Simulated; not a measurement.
# B: a trial structure relaxed, part 3 of 3

Where does this trial cell of B go when cell and atoms are let free?

DFT PBE, scalar-relativistic, plane waves, PAW.

### 6 Relaxation repeated from the relaxed cell

Input file input.yaml:

```yaml
crystal:
  lattice:
    - [3.2283397108, 0.0, 0.0]
    - [-1.6141698554, 2.7958242016, 0.0]
    - [0.0, 0.0, 6.6474483589]
  atoms:
    - { symbol: B, position: [0.5, 0.5, 0.074616864] }
    - { symbol: B, position: [0.5, 0.0, 0.7412835307] }
    - { symbol: B, position: [0.0, 0.5, 0.4079501974] }
    - { symbol: B, position: [0.5, 0.5, 0.5920498026] }
    - { symbol: B, position: [0.5, 0.0, 0.2587164693] }
    - { symbol: B, position: [0.0, 0.5, 0.925383136] }
    - { symbol: B, position: [0.0, 0.0, 0.5] }
    - { symbol: B, position: [0.0, 0.0, 0.1666666667] }
    - { symbol: B, position: [0.0, 0.0, 0.8333333333] }
basis:
  ecutwfc: 420
kpoints:
  mp_grid: { grid: [12, 12, 6] }
hamiltonian:
  xc: pbe
scf:
  occupations: { method: gaussian, width: 0.1 }
output:
  forces: true
  stress: true
  eigenvalues: true
relax:
  adjacent_minimum: "off"
  f_tol: 0.01
  max_steps: 80
  cell: { stress_tol: 0.05 }
```

Launch:

```console
> dft run input.yaml --threads 1 --pin off --max-ram 2560MiB --backend cpu --events-out ev --progress --plain --runs-dir out
```

Standard output:

```text
Warning: RAYON_NUM_THREADS=1 ignored (pool sized by the plan → 1); use --threads N
Engine: dft, aarch64-unknown-linux-gnu
Pseudopotentials: kind: paw
Pseudopotential: B, paw, valence charge 3, recommended cutoff 420 eV (normal), B.paw
Functional definition: PBE
  parameter kappa = 0.804
  parameter beta = 0.06672455060314922
  exchange = pbe_x(kappa = kappa, mu = beta*pi^2/3)
  correlation = pbe_c(beta = beta)
Crystal: 9 atoms, lattice volume = 59.999 Å³
Basis set: ecut = 420 eV, 1211 PW (Γ), exchange–correlation on 48×48×90 points (8 copies of the dense FFT grid, shifted against one another)
Bands: 23, of which v1, the nominal top of the filled ones, is band 14 counted from 1 (13 counted from 0)
Symmetry: 12 space group operations
Space group: P6222 (ITA 180), of the structure as read, at distance tolerance 3.9e-5 Å
k-points: 76 of 864 (time reversal used)
Non-local potential: B, projectors of the file, l = 0: 2, l = 1: 2, l = 2: 1
PAW form: soft (Blöchl's): semilocal exchange-correlation on the pseudo side does not see the compensation charge
PAW one-centre angular grid: B, 110 points (default); XC on 64 Gauss nodes
Initial density: superposition of atomic densities (neutral atoms: chi_scale 0, normalization atom), corrected by the library's trained network
Initial wavefunctions: pseudopotential atomic-orbital guess
Functional: x = pbe(κ = 0.804, μ = 0.2195149727645171), c = pbe(β = 0.06672455060314922)
SCF iter   1: F=—  HF=-1396.240094 eV  |F-HF|=—  |Δ(HF+E_count)|=         —  Δρ=1.61e-2  dr2=1.66e-1  ethr=1.77e-3  ⟨swp⟩=5.6  Hψ=8631  notcnv=0  defer=28
preconditioner: auto → Kerker (q_TF=auto, 2.388 Å⁻¹)  [metal: Δε(μ)=0.003 eV  Ē_g=11.660 eV  σ=0.100 eV  W_gap=0.02  n_scr=10 (ndim 8)  ℏωp=24.9 eV  f_vac=0.000  D(μ)=3.30/eV (n_scr^D=36)]
SCF iter   2: F=—  HF=-1396.199288 eV  |F-HF|=—  |Δ(HF+E_count)|=   4.08e-2  Δρ=7.68e-3  dr2=3.32e-2  ethr=6.15e-4  ⟨swp⟩=1.2  Hψ=2381  notcnv=0  defer=63
SCF iter   3: F=—  HF=-1396.189707 eV  |F-HF|=—  |Δ(HF+E_count)|=   9.58e-3  Δρ=1.30e-3  dr2=7.34e-4  ethr=1.23e-4  ⟨swp⟩=2.8  Hψ=2559  notcnv=0  defer=63
SCF iter   4: F=—  HF=-1396.189534 eV  |F-HF|=—  |Δ(HF+E_count)|=   1.73e-4  Δρ=1.31e-4  dr2=9.55e-6  ethr=2.72e-6  ⟨swp⟩=2.1  Hψ=2567  notcnv=0  defer=63
SCF iter   5: F=—  HF=-1396.189546 eV  |F-HF|=—  |Δ(HF+E_count)|=   1.14e-5  Δρ=2.28e-5  dr2=2.36e-7  ethr=3.54e-8  ⟨swp⟩=2.3  Hψ=2417  notcnv=0  defer=63
SCF iter   6: F=-1396.189546 eV  HF=-1396.189546 eV  |F-HF|=1.25e-9  |Δ(HF+E_count)|=   3.07e-8  Δρ=3.06e-6  dr2=3.51e-9  ethr=3.70e-10  ⟨swp⟩=8.8  Hψ=7612  notcnv=0
SCF 1 converged in 6 iterations: F = -1396.189546 eV  dr2 = 3.51e-9
relax step   1: F+E_penalty+E_count = -1396.18954572 eV  Δ(F+E_penalty+E_count) = +0.000e0 eV  max|allowed force component| = 4.127e-4 eV/Å  Δτ_max = 0.0000 Å  P = -0.004 GPa  Ω = 59.999 Å³  (6 SCF iters, dr2 threshold 1.00e-7 eV, accepted)
Initial density: handed on by an earlier stage of this run
Initial wavefunctions: pseudopotential atomic-orbital guess (no wavefunctions were taken with the density)
iter 1 solved again at ethr=4.27e-9 eV; its pass at ethr=3.10e-3 eV (dr2=1.15e-6 eV) is discarded
SCF iter   1: F=—  HF=-1396.189535 eV  |F-HF|=—  |Δ(HF+E_count)|=         —  Δρ=3.12e-6  dr2=3.60e-9  ethr=4.27e-9  ⟨swp⟩=3.5  Hψ=13717  notcnv=0
preconditioner: auto → Kerker (q_TF=auto, 2.388 Å⁻¹)  [metal: Δε(μ)=0.031 eV  Ē_g=11.655 eV  σ=0.100 eV  W_gap=0.17  n_scr=10 (ndim 8)  ℏωp=24.9 eV  f_vac=0.000  D(μ)=3.12/eV (n_scr^D=36)]
SCF iter   2: F=—  HF=-1396.189546 eV  |F-HF|=—  |Δ(HF+E_count)|=   1.12e-5  Δρ=1.97e-6  dr2=1.51e-9  ethr=1.33e-11  ⟨swp⟩=2.0  Hψ=2767  notcnv=0
SCF iter   3: F=-1396.189546 eV  HF=-1396.189546 eV  |F-HF|=7.28e-12  |Δ(HF+E_count)|=  5.81e-10  Δρ=3.32e-7  dr2=3.65e-11  ethr=1.00e-12  ⟨swp⟩=3.1  Hψ=7044  notcnv=0
SCF 2 converged in 3 iterations: F = -1396.189546 eV  dr2 = 3.65e-11
relax step   2: F+E_penalty+E_count = -1396.18954572 eV  Δ(F+E_penalty+E_count) = -1.714e-10 eV  max|allowed force component| = 4.136e-4 eV/Å  Δτ_max = 0.0000 Å  P = -0.004 GPa  Ω = 59.999 Å³  stress off target by 1.26e-2 GPa  SCF on the basis re-selected at this cell (its energy is not comparable with the rows above)  (3 SCF iters)
basis re-selected at this cell: Δ(F+E_penalty+E_count) = -1.714e-10 eV, ΔP = +0.000 GPa vs the last step (what re-selecting the basis moved, of the pressure what is left beyond the Pulay correction that the steps carried, after the strain that the cell walked since its last selection, with what the two solves' SCF thresholds leave and, on support functions, any second-order correction that the steps lacked; it is no measure of the basis error at this ecutwfc). This SCF's stress stands 1.26e-2 GPa from its target on what of the cell is left free (relax.cell.stress_tol is 5.00e-2 GPa) and its largest allowed force component is 4.14e-4 eV/Å (relax.f_tol is 1.00e-2 eV/Å): within both
SCF converged after 3 iterations
Free energy (F): -1396.189546 eV
Harris-Foulkes:  -1396.189546 eV  (|F-HF|=7.28e-12)
Internal energy: -1396.173943 eV  (E = F + TS)
E sigma→0 (E₀):  -1396.181744 eV
Entropy (-TS):   -0.015602 eV (-1.734 meV/atom)
Fermi energy:    11.645278 eV
--- Per-component energies (eV) ---
  E_band       = 115.366292
  E_kinetic    = 436.465817
  E_local      = -99.188666  (includes V_loc(G=0)·N_el)
  E_nonlocal   = 104.654286
  E_hartree    = 20.096837
  E_xc         = -288.971560
  E_vxc        = -343.270830  (∫ρ·V_xc dr)
  E_paw        = -706.800259  (= ΣΔE_a)
  E_vpaw       = -23.487965  (= ΣTr[D̂ρ^β])
  E_aug_tail   = -0.000024  (compensation charges beyond the density's cutoff)
  E_ewald      = -862.430374
  E_smearing   = -0.015602  (= −TS)
  E_closure    = 0.000000  (closes the sum)
  Σ components = -1396.189546   (vs F -1396.189546, Δ=0.00e0)
--- Forces (eV/Å), atoms counted from 1 ---
  atom   1  B     -0.00000000     0.00000000     0.00041365
  atom   2  B      0.00000000     0.00000000     0.00041365
  atom   3  B     -0.00000000     0.00000000     0.00041365
  atom   4  B      0.00000000     0.00000000    -0.00041365
  atom   5  B      0.00000000     0.00000000    -0.00041365
  atom   6  B     -0.00000000     0.00000000    -0.00041365
  atom   7  B     -0.00000000     0.00000000     0.00000000
  atom   8  B      0.00000000     0.00000000    -0.00000000
  atom   9  B     -0.00000000    -0.00000000    -0.00000000
  max |Σ_I F_I| component: 4.97e-17 eV/Å
--- Stress (GPa, compression-positive) ---
        0.000328       0.000000       0.000000
        0.000000       0.000328      -0.000000
        0.000000       0.000000      -0.012638
  P = ⅓ Tr σ = -0.0040 GPa (-0.040 kbar)
--- Band table (eV; the first three rows and the last of 76) ---
  k-point 0: bands = ["-5.4482", "-2.7275", "-2.7275", "5.1368", "5.1368", "5.6756", "5.6756", "6.2851", "8.1842", "8.3448", "8.3448", "12.1440", "12.1440", "12.1752", "12.5943", "13.8445", "14.5605", "14.5605", "15.3716", "15.3716", "16.4470", "16.5454", "16.5454"]
  k-point 1: bands = ["-5.3724", "-3.5564", "-1.7515", "3.5304", "5.6460", "5.8253", "6.2226", "6.8066", "7.7156", "8.2497", "8.8235", "11.6481", "12.2178", "12.2945", "13.0037", "13.7873", "14.2986", "14.8309", "15.2327", "15.6406", "16.1136", "16.6516", "17.0034"]
  k-point 2: bands = ["-5.1450", "-4.2364", "-0.6322", "2.0219", "5.7220", "6.0644", "6.0925", "7.1150", "8.4357", "8.4800", "8.9158", "11.3963", "11.6826", "12.2320", "13.7785", "14.0478", "14.0657", "15.0788", "15.2040", "15.7351", "16.0703", "16.9736", "17.0942"]
  k-point 75: bands = ["-0.5263", "-0.5263", "0.5124", "0.5124", "0.5225", "0.6526", "3.9333", "5.0066", "5.0066", "5.1904", "6.8399", "6.8399", "12.5991", "13.0602", "13.0602", "14.2092", "14.9918", "14.9918", "17.0563", "17.4124", "17.7655", "17.7655", "19.5892"]
--- Relaxed structure (1 steps of the walk, 1 accepted, 1 SCFs on fresh bases) ---
  F+E_penalty+E_count = -1396.18954572 eV   max|allowed force component| = 4.136e-4 eV/Å   (the final SCF, on the basis selected at the relaxed cell)
  cell:  # Å, volume = 59.9990 Å³
    - [3.2283397108006304, 0.0, 0.0]
    - [-1.6141698554003152, 2.7958242015994537, 0.0]
    - [0.0, 0.0, 6.6474483589]
  atoms:
    - { symbol: B, position: [0.49999999999999994, 0.49999999999999994, 0.07461686403333333] }
    - { symbol: B, position: [0.49999999999999994, 0.0, 0.7412835306999999] }
    - { symbol: B, position: [0.0, 0.49999999999999994, 0.4079501973666666] }
    - { symbol: B, position: [0.49999999999999994, 0.49999999999999994, 0.5920498026333332] }
    - { symbol: B, position: [0.49999999999999994, 0.0, 0.2587164692999999] }
    - { symbol: B, position: [0.0, 0.49999999999999994, 0.9253831359666664] }
    - { symbol: B, position: [0.0, 0.0, 0.4999999999999999] }
    - { symbol: B, position: [0.0, 0.0, 0.16666666666666663] }
    - { symbol: B, position: [0.0, 0.0, 0.833333333333333] }
```

Wall time 19 s (1 thread of Arm Neoverse V2, shared host); peak memory 0.34 GiB.

The steps of the relaxation:

| step | E - E(step 1) (eV/cell) | largest force component (eV/Å) | pressure (GPa) | volume (Å³) |
| --- | --- | --- | --- | --- |
| 1 | 0.0000 | 0.0004 | 0.00 | 60.00 |
| 2 | 0.0000 | 0.0004 | 0.00 | 60.00 |

Step 1 is the start. Step 2 repeats the geometry before it on a plane-wave basis chosen anew for that cell, so its energy need not be comparable with the rows above.

|  | before | after | change |
| --- | --- | --- | --- |
| a (Å) | 3.228 | 3.228 | 0.0 % |
| b (Å) | 3.228 | 3.228 | 0.0 % |
| c (Å) | 6.647 | 6.647 | 0.0 % |
| volume (Å³/atom) | 6.67 | 6.67 | 0.0 % |
| shortest distance (Å) | 1.726 | 1.726 | 0.0 % |
| space group (0.01 Å) | P6_222 | P6_222 | same |

Forces and stress were held to the start's 12 operations: a distortion of lower symmetry was not tested.

### 7 A further run, with the input changed

input.yaml: that of step 6 with these lines changed.

```diff
@@ -23,10 +23,7 @@
   occupations: { method: gaussian, width: 0.1 }
+  initial_density: { chi_scale: 0.3 }
 output:
   forces: true
+  eigenvalues: true
   stress: true
-  eigenvalues: true
-relax:
-  adjacent_minimum: "off"
-  f_tol: 0.01
-  max_steps: 80
-  cell: { stress_tol: 0.05 }
+total_charge: -1
```

Launch:

```console
> dft run input.yaml --threads 1 --pin off --max-ram 2560MiB --backend cpu --events-out ev --progress --plain --runs-dir out
```

Standard output (excerpt; [...] marks lines left out):

```text
Warning: RAYON_NUM_THREADS=1 ignored (pool sized by the plan → 1); use --threads N
[...]
Pseudopotentials: kind: paw
Pseudopotential: B, paw, valence charge 3, recommended cutoff 420 eV (normal), B.paw
Functional definition: PBE
[...]
Crystal: 9 atoms, lattice volume = 59.999 Å³
Basis set: ecut = 420 eV, 1211 PW (Γ), exchange–correlation on 48×48×90 points (8 copies of the dense FFT grid, shifted against one another)
[...]
  atom   5  B      0.00000000     0.00000000     0.14627415
  atom   6  B     -0.00000000     0.00000000     0.14627415
  atom   7  B      0.00000000     0.00000000     0.00000000
  atom   8  B      0.00000000     0.00000000     0.00000000
[...]
--- Stress (GPa, compression-positive) ---
      -18.458866       0.000000      -0.000000
        0.000000     -18.458866       0.000000
        0.000000       0.000000     -13.041334
  P = ⅓ Tr σ = -16.6530 GPa (-166.530 kbar)
--- Band table (eV; the first three rows and the last of 76) ---
[... band rows left out ...]
[...]
```

Run time: 8.8 s. Hardware: 1 thread of Arm Neoverse V2, shared host; peak memory 0.31 GiB.

### 8 Can this result be trusted?

This run ends as converged. It gives a pressure of -17 GPa, far from the sound run.

Look at the input: total_charge is -1. The net charge is not the one intended, so the run treats another number of electrons.

To undo it: delete total_charge (the default then holds).

```csv
run,ending,energy change,pressure (GPa),gap (eV),force (eV/Å),cycles,time
step 6,converged,-,0.0,0.00,0.00,-,19 s
altered,converged,not comparable,-16.7,0.00,0.15,7,8.8 s
```

A change of charge puts the total energy on another scale; the pressure goes from 0.0 to -16.7 GPa and the largest force goes from 0.00 to 0.15 eV/Å. A charged periodic cell is neutralised by a uniform background, so its energy and pressure also depend on the cell's size.

### 9 Results

The summary covers parts 1 to 3. Changes of volume or cell count from the first structure of part 1.

| quantity | value |
| --- | --- |
| symmetry at the end (tolerance 0.05 Å) | space group P6_222 (No. 180) |
| conventional cell | a = 3.228 Å, b = 3.228 Å, c = 6.647 Å, α = 90.00°, β = 90.00°, γ = 120.00° |
| volume | 6.67 Å³/atom |
| energy over the standard state | +0.78 eV/atom |
| gap on the mesh | none (metal) |

The space group P6_222 (No. 180) is kept, and the volume per atom grows by 6.5 % from the first guess. It lies above the element's standard state, so it is metastable at best. No finished test with a distortion of lower symmetry is shown, so the end may be a saddle point.
